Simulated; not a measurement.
# Li3In: the cost of one run

Computed with an electronic-structure code (DFT PBE, scalar-relativistic, plane waves, PAW, unless a step's input says otherwise).

**1. The structure to begin with**

The structure is tetragonal, space group I4/mmm (No. 139). Conventional cell: a = 4.161 Å, b = 4.161 Å, c = 8.456 Å, α = 90.00°, β = 90.00°, γ = 90.00°. Around Li (site symmetry -4m2) lie 8 Li at 2.94 to 2.97 Å and 4 In at 2.97 Å. Around Li (site symmetry 4/mmm) lie 4 In at 2.94 Å and 8 Li at 2.97 Å. Around In (site symmetry 4/mmm) lie 12 Li at 2.94 to 2.97 Å.

Structure file:

```
CELL_PARAMETERS angstrom
-2.08073 2.08073 4.22808
2.08073 -2.08073 4.22808
2.08073 2.08073 -4.22808
ATOMIC_POSITIONS crystal
Li 0.75000 0.25000 0.50000
Li 0.25000 0.75000 0.50000
Li 0.50000 0.50000 0.00000
In 0.00000 0.00000 0.00000
```

The structure comes from the Materials Project (structure only).

**2. A distortion of lower symmetry**

Against the listed cell: strain xx, yy, zz, yz, xz, xy = -2.5, -2.5, -1.0, +0.0, -0.7, +0.0 %; atoms moved by 0.25 Å root mean square, at most 0.31 Å.

input.yaml

```yaml
crystal:
  lattice:
    - [-2.0572641578, 2.0281721541, 4.1995940166]
    - [2.0013689549, -2.0281721541, 4.1720867471]
    - [2.0572641578, 2.0281721541, -4.1995940166]
  atoms:
    - { symbol: Li, position: [0.7606436518, 0.2719688038, 0.511325152] }
    - { symbol: Li, position: [0.2484076006, 0.8234149157, 0.5750073151] }
    - { symbol: Li, position: [0.518048208, 0.481934146, -0.0361140621] }
    - { symbol: In, position: [-0.0270994605, -0.0773178655, -0.050218405] }
basis:
  ecutwfc: 420
kpoints:
  mp_grid: { grid: [12, 12, 12] }
hamiltonian:
  xc: pbe
scf:
  occupations: { method: gaussian, width: 0.1 }
output:
  forces: true
  stress: true
  eigenvalues: true
  populations: true
```

The run is started by

```sh
dft run input.yaml --threads 1 --pin off --max-ram 1331MiB --backend cpu --events-out ev --progress --plain --runs-dir out
```

Q: Estimate wall time and peak memory on 1 thread of an x86-64 CPU, shared host.

About 2.2 min, with a peak of 0.8 GiB.
